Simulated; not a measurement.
# ReTeCl2: testing the lowest cell of a search, part 2 of 4

Aim: test the lowest cell that a structure search found for ReTeCl2, compute its properties.

DFT PBE, scalar-relativistic, plane waves, PAW. The steps go on from the part before.

### 3 Zone-centre modes

Input file input.yaml:

```yaml
crystal:
  lattice:
    - [-1.9494846799, 1.9494846799, 7.9580656558]
    - [1.9494846799, -1.9494846799, 7.9580656558]
    - [1.9494846799, 1.9494846799, -7.9580656558]
  atoms:
    - { symbol: Re, position: [0.5, 0.5, 0.0], spin: 1.15 }
    - { symbol: Te, position: [0.0, 0.0, 0.0] }
    - { symbol: Cl, position: [0.6455046662, 0.6455046662, 0.0], spin: 0.14 }
    - { symbol: Cl, position: [0.3544953338, 0.3544953338, 0.0], spin: 0.14 }
basis:
  ecutwfc: 420
kpoints:
  mp_grid: { grid: [12, 12, 12] }
hamiltonian:
  xc: pbe
scf:
  occupations: { method: gaussian, width: 0.1 }
output:
  eigenvalues: true
  populations: true
magnetization:
  spin_polarized: true
phonons:
  method: dfpt
  eigenvectors: true
```

Run with:

```bash
> dft run input.yaml --threads 3 --pin off --max-ram 7680MiB --backend cpu --events-out ev --progress --plain --runs-dir out
```

What it wrote:

```text
Warning: RAYON_NUM_THREADS=4 ignored (pool sized by the plan → 3); use --threads N
zone centre: on kpoints.mp_grid the ground state, and the responses unless they are solved on pairs of k-points, stand on 280 of the mesh's 1728 k-points, reduced under 4 symmetry operations, with k and −k counted as one. Each operation leaves every solved displacement unchanged or reverses it
Engine: dft, aarch64-unknown-linux-gnu
Pseudopotentials: kind: paw
Pseudopotential: Re, paw, valence charge 15, recommended cutoff 420 eV (normal), Re.paw
Pseudopotential: Te, paw, valence charge 16, recommended cutoff 420 eV (normal), Te.paw
Pseudopotential: Cl, paw, valence charge 7, recommended cutoff 420 eV (normal), Cl.paw
Functional definition: PBE
  parameter kappa = 0.804
  parameter beta = 0.06672455060314922
  exchange = pbe_x(kappa = kappa, mu = beta*pi^2/3)
  correlation = pbe_c(beta = beta)
Crystal: 4 atoms, lattice volume = 120.978 Å³
Basis set: ecut = 420 eV, 2367 PW (Γ), exchange–correlation on 120×120×120 points (8 copies of the dense FFT grid, shifted against one another)
Bands: 28, of which v1, the nominal top of the filled ones, is band 23 counted from 1 (22 counted from 0)
Symmetry: 16 space group operations
Space group: I4/mmm (ITA 139), of the structure as read, at distance tolerance 4.9e-5 Å
Magnetic group: BNS 139.531 (UNI 1191), of the structure as read, at distance tolerance 4.9e-5 Å
k-points: 163 of 1728
Non-local potential: Re, projectors of the file, l = 0: 3, l = 1: 2, l = 2: 2, l = 3: 1
Non-local potential: Te, projectors of the file, l = 0: 2, l = 1: 2, l = 2: 2, l = 3: 2
Non-local potential: Cl, projectors of the file, l = 0: 2, l = 1: 2, l = 2: 2
PAW form: soft (Blöchl's): semilocal exchange-correlation on the pseudo side does not see the compensation charge
PAW one-centre angular grid: Re, 590 points (default); XC on 64 Gauss nodes
PAW one-centre angular grid: Te, 590 points (default); XC on 64 Gauss nodes
PAW one-centre angular grid: Cl, 110 points (default); XC on 64 Gauss nodes
Initial density: superposition of atomic densities (chi_scale 0.1, normalization cell, long waves kept (reshape's long-wave potential 0.96 eV rms))
Starting moments: Σ|m| = 1.43 μB on 3 of 4 sites
Initial wavefunctions: pseudopotential atomic-orbital guess
Functional: x = pbe(κ = 0.804, μ = 0.2195149727645171), c = pbe(β = 0.06672455060314922)
SCF 1 converged in 15 iterations: F = -20006.788323 eV  dr2 = 2.38e-10
a single point of the input's cell can leave the moments in the input for a lower state (scf.lower_state_search): this run first made a single point of its cell. This run's own SCFs start from the density of the state that the single point found, with the moments in the input. The single point stayed on the moments in the input.
k-points: 280 of 1728 (irreducible under 4 space group operations, time reversal used)
Initial density: read from a saved state, or passed on in memory by an earlier SCF of this step, an earlier step, the calling program or the single point that the run made first
Stability of the state it starts from, as read at its close in the collinear treatment: not read negative (Ritz values of 1 − χ₀K, real part plus size of imaginary part, from 0.64 to 0.77, by its mixing steps under the symmetry group of the SCF that read it); its run was given moments
Starting moments: Σ|m| = 1.43 μB on 3 of 4 sites; this step starts from the density that it was given
iter 1 solved again at ethr=4.86e-7 eV; its pass at ethr=3.10e-3 eV (dr2=2.19e-4 eV) is discarded
SCF iter   1: F=—  HF=-20006.788206 eV  |F-HF|=—  |Δ(HF+E_count)|=         —  Δρ=6.69e-7 (↑6.69e-7 ↓6.42e-7)  dr2=1.08e-9  dr2_m=1.38e-10  M=1.729 μB ∫|m|=2.151 μB  β_m=0.65  ethr=4.86e-7  ⟨swp⟩=3.6  Hψ=113344  notcnv=0
eigensolver tolerance schedule: the retry pair's looser diagonalisation over-reported the residual by 202160.80 of it (diagonalisation noise at an unbounded share of the residual, at the tolerance the schedule requests for it); recorded, not acted on — ethr = c·dr2/N_el stays at c = 1.0e-1
preconditioner: auto → none  [metal: Δε(μ)=0.006 eV  Ē_g=8.656 eV  σ=0.100 eV  W_gap=0.03  n_scr=12 (ndim 8)  ℏωp=17.5 eV  f_vac=0.211  D(μ)=4.18/eV (n_scr^D=34)]
SCF iter   2: F=—  HF=-20006.788323 eV  |F-HF|=—  |Δ(HF+E_count)|=   1.17e-4  Δρ=6.77e-7 (↑6.77e-7 ↓4.85e-7)  dr2=1.39e-9  dr2_m=7.51e-11  M=1.729 μB ∫|m|=2.151 μB  β_m=0.30  ethr=2.41e-12  ⟨swp⟩=4.1  Hψ=48547  notcnv=0
SCF iter   3: F=—  HF=-20006.788323 eV  |F-HF|=—  |Δ(HF+E_count)|=  3.24e-10  Δρ=3.69e-7 (↑3.69e-7 ↓2.87e-7)  dr2=3.21e-10  dr2_m=4.15e-11  M=1.729 μB ∫|m|=2.151 μB  β_m=0.65  ethr=2.41e-12  ⟨swp⟩=2.2  Hψ=22496  notcnv=0
SCF iter   4: F=—  HF=-20006.788323 eV  |F-HF|=—  |Δ(HF+E_count)|=  8.37e-11  Δρ=1.06e-7 (↑1.06e-7 ↓1.02e-7)  dr2=4.12e-11  dr2_m=8.12e-12  M=1.729 μB ∫|m|=2.151 μB  β_m=0.57  ethr=1.00e-12  ⟨swp⟩=2.5  Hψ=28951  notcnv=0
SCF iter   5: F=—  HF=-20006.788323 eV  |F-HF|=—  |Δ(HF+E_count)|=  3.64e-12  Δρ=1.09e-7 (↑1.09e-7 ↓8.15e-8)  dr2=3.41e-11  dr2_m=2.96e-12  M=1.729 μB ∫|m|=2.151 μB  β_m=0.51  ethr=1.00e-12  ⟨swp⟩=1.0  Hψ=15680  notcnv=0
SCF iter   6: F=—  HF=-20006.788323 eV  |F-HF|=—  |Δ(HF+E_count)|=    0.00e0  Δρ=5.27e-8 (↑5.27e-8 ↓4.90e-8)  dr2=6.39e-12  dr2_m=1.19e-12  M=1.729 μB ∫|m|=2.151 μB  β_m=0.59  ethr=1.00e-12  ⟨swp⟩=1.0  Hψ=15680  notcnv=0
SCF iter   7: F=-20006.788323 eV  HF=-20006.788323 eV  |F-HF|=7.28e-12  |Δ(HF+E_count)|=    0.00e0  Δρ=2.46e-8 (↑2.10e-8 ↓2.46e-8)  dr2=2.13e-12  dr2_m=1.05e-13  M=1.729 μB ∫|m|=2.151 μB  ethr=1.00e-12  ⟨swp⟩=4.2  Hψ=65258  notcnv=0
SCF 2 converged in 7 iterations: F = -20006.788323 eV  dr2 = 2.13e-12
DFPT response loops at Γ: preconditioner auto → none (partly filled bands, converged f_vac=0.211); β = 0.30; Broyden in place of MSR1
SCF converged after 7 iterations
Magnetization: 1.7292 μB (23.3646 up, 21.6354 down)
Absolute magnetization: 2.1526 μB (∫|ρ↑−ρ↓|, with the PAW one-centre terms)
Spin contamination: 0.0813 ħ² per cell (⟨S²⟩ above its minimum at these occupations)
Per-site moments (μB) at R_I (Å): [(1.046769560146009, 0.9552969416470124), (-0.09862141541269696, 1.1372574155056754), (0.12683405868528913, 0.9552969416470124), (0.1268340586852892, 0.9552969416470124)]
Free energy (F): -20006.788323 eV
Harris-Foulkes:  -20006.788323 eV  (|F-HF|=7.28e-12)
Internal energy: -20006.767438 eV  (E = F + TS)
E sigma→0 (E₀):  -20006.777880 eV
Entropy (-TS):   -0.020885 eV (-5.221 meV/atom)
Fermi energy:    5.236599 eV
--- Per-component energies (eV) ---
  E_band       = -693.969032
  E_kinetic    = 1038.426925
  E_local      = -5768.066750  (includes V_loc(G=0)·N_el)
  E_nonlocal   = -200.816784
  E_hartree    = 2700.769132
  E_xc         = -738.129140
  E_vxc        = -646.598244  (∫ρ·V_xc dr)
  E_paw        = -14641.140863  (= ΣΔE_a)
  E_vpaw       = -518.452449  (= ΣTr[D̂ρ^β])
  E_aug_tail   = -0.000083  (compensation charges beyond the density's cutoff)
  E_ewald      = -2397.809874
  E_smearing   = -0.020885  (= −TS)
  E_closure    = 0.000000  (closes the sum)
  Σ components = -20006.788323   (vs F -20006.788323, Δ=0.00e0)
--- Band table (eV; the first three rows and the last of 560) ---
  k-point 0 ↑: bands = ["-75.4583", "-37.6351", "-37.3572", "-37.3572", "-31.8731", "-31.8457", "-31.7876", "-31.7876", "-31.7856", "-10.0034", "-9.5116", "-6.9522", "-0.1025", "1.5950", "1.8185", "1.8185", "2.2510", "2.6086", "2.6086", "3.4323", "4.1772", "4.4443", "4.4443", "5.1413", "5.1413", "6.2843", "9.7511", "11.0778"]
  k-point 1 ↑: bands = ["-75.4583", "-37.6350", "-37.3595", "-37.3581", "-31.8711", "-31.8449", "-31.7877", "-31.7876", "-31.7846", "-9.9798", "-9.4992", "-6.8511", "-0.0988", "1.3311", "1.7573", "1.8749", "1.9774", "1.9987", "2.8565", "3.0366", "4.3305", "4.5299", "4.5846", "5.1065", "5.1714", "7.3292", "10.0586", "11.2804"]
  k-point 2 ↑: bands = ["-75.4582", "-37.6348", "-37.3648", "-37.3604", "-31.8674", "-31.8429", "-31.7879", "-31.7876", "-31.7826", "-9.9187", "-9.4658", "-6.5821", "-0.1206", "0.8552", "1.0183", "1.4067", "1.5959", "2.0926", "2.7611", "3.0058", "4.5115", "4.6602", "4.8867", "5.0136", "5.3610", "8.5892", "11.3613", "11.7776"]
  k-point 279 ↓: bands = ["-74.7959", "-36.7370", "-36.5047", "-36.5047", "-31.8782", "-31.8587", "-31.8212", "-31.8162", "-31.8162", "-9.8056", "-9.4042", "-6.9579", "0.3933", "1.3713", "2.3714", "2.3714", "2.7184", "2.7184", "3.0768", "3.7803", "4.1906", "4.4762", "4.4762", "6.1259", "6.1259", "6.8294", "10.5749", "11.9588"]
--- Phonons (Γ-DFPT): 6 representative perturbations + reference, on 280 of 1728 k-points (Σ response iterations 22) ---
  k mesh reduced under 4 symmetry operations, with k and −k counted as one. Each operation leaves every solved displacement unchanged or reverses it
  ASR residual: 8.016e-5 → 0.000e0 eV/Å²; symmetrization residual: 1.029e-5 eV/Å²
  ASR residual per site (eV/Å²): 8.02e-5 7.01e-5 5.09e-5 5.09e-5
  Γ frequencies (cm⁻¹): -130.35 -130.35 0.00 0.00 0.00 47.41 102.57 102.57 113.58 113.58 326.93 340.28
  non-analytic LO–TO correction: not included (Born effective charges unavailable; polar crystals: no LO–TO splitting at Γ)
--- Löwdin populations: 4 sites ---
  site symbol       q [e]    m [muB]
     0     Re     14.5263     1.5659
     1     Te     15.7351    -0.2087
     2     Cl      7.2601     0.1793
     3     Cl      7.2601     0.1793
  spilling = 0.004857 (of n_electrons = 45.000000)
```

It took 16 min on 3 threads of Arm Neoverse V2, shared host; peak memory 4.2 GiB.

Optical levels at the zone centre, without the three acoustic modes (i: imaginary):

```tsv
cm⁻¹	meV	modes
130i	16.2i	2
47	5.9	1
103	12.7	2
114	14.1	2
327	40.5	1
340	42.2	1
```

Displacements in the most unstable mode (130i cm⁻¹), eigenvector over the root of the mass, scaled so that the longest move is 1. It is one member of a degenerate level, so its direction within the level is arbitrary.

```tsv
atom	x	y	z
Re1	0.82	0.00	0.00
Te2	-0.64	0.00	0.00
Cl3	-1.00	0.00	0.00
Cl4	-1.00	0.00	0.00
```

Displacements in the highest mode (340 cm⁻¹), eigenvector over the root of the mass, scaled so that the longest move is 1.

```tsv
atom	x	y	z
Re1	0.00	0.00	-0.32
Te2	0.00	0.00	-0.09
Cl3	0.00	0.00	1.00
Cl4	0.00	0.00	1.00
```

(Part 2 of 4 ends here.)
